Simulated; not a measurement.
Consider vertical energies of changing the electron count of C2H6OSn, SMILES C[C](=O)[SnH3] (unnamed code through its Python package).

`c2h6osn_ip.py`:
```python
"""Vertical ionisation energy of C2H6OSn."""

import dft as az

BASIS = "def2-TZVP"
XC = "pbe0"


def energy_of(molecule, charge=0, unpaired=0):
    calc = molecule.calculation().basis(gaussian=BASIS).functional(XC)
    if charge:
        calc = calc.charge(charge)
    if unpaired:
        calc = calc.spin("collinear", total=unpaired)
    return calc.run(threads=1).report["free_energy_ev"]

geometry_ang = [
    ("C", (-0.417, 1.1266, -0.9195)),
    ("C", (-0.3049, -0.2942, -0.6764)),
    ("O", (-0.6864, -1.1, -1.5311)),
    ("Sn", (0.6175, -0.9664, 1.1429)),
    ("H", (-0.0924, 1.7505, -0.0828)),
    ("H", (0.1112, 1.4757, -1.8362)),
    ("H", (-1.5122, 1.4069, -1.0867)),
    ("H", (0.6379, -2.7097, 1.1342)),
    ("H", (-0.4368, -0.4059, 2.526)),
    ("H", (2.1663, -0.3346, 1.3327)),
]
molecule = az.Crystal.molecule()
for symbol, xyz in geometry_ang:
    molecule = molecule.atom(symbol, xyz)

# total-energy differences at one geometry
parent = energy_of(molecule, 0, 0)
cation = energy_of(molecule, 1, 1)
print(f"E(N)   = {parent:.5f} eV")
print(f"E(N-1) = {cation:.5f} eV  (1 unpaired)")
print(f"vertical ionisation energy {cation - parent:.3f} eV")
```

What does it cost to change the electron count at this fixed geometry?

At this unrelaxed geometry removing an electron costs 8.81 eV.

What the script printed:

Output of `python c2h6osn_ip.py`:
```text
E(N)   = -10045.82073 eV
E(N-1) = -10037.00640 eV  (1 unpaired)
vertical ionisation energy 8.814 eV
```

Total energies depend on the basis set; only differences at equal settings carry meaning. The geometry is a force-field or estimated start, not a minimum of this method, and the basis set is short of its limit. All parts are taken at fixed geometry, without zero-point energy. At an unrelaxed start these energies can be a whole eV from those at the minimum, and a small affinity can change sign. def2 sets replace the cores of elements past krypton by effective core potentials. Wall time of the script: 20 s on 1 thread of Arm Neoverse V2, with other jobs on the host, peak memory 0.53 GiB.
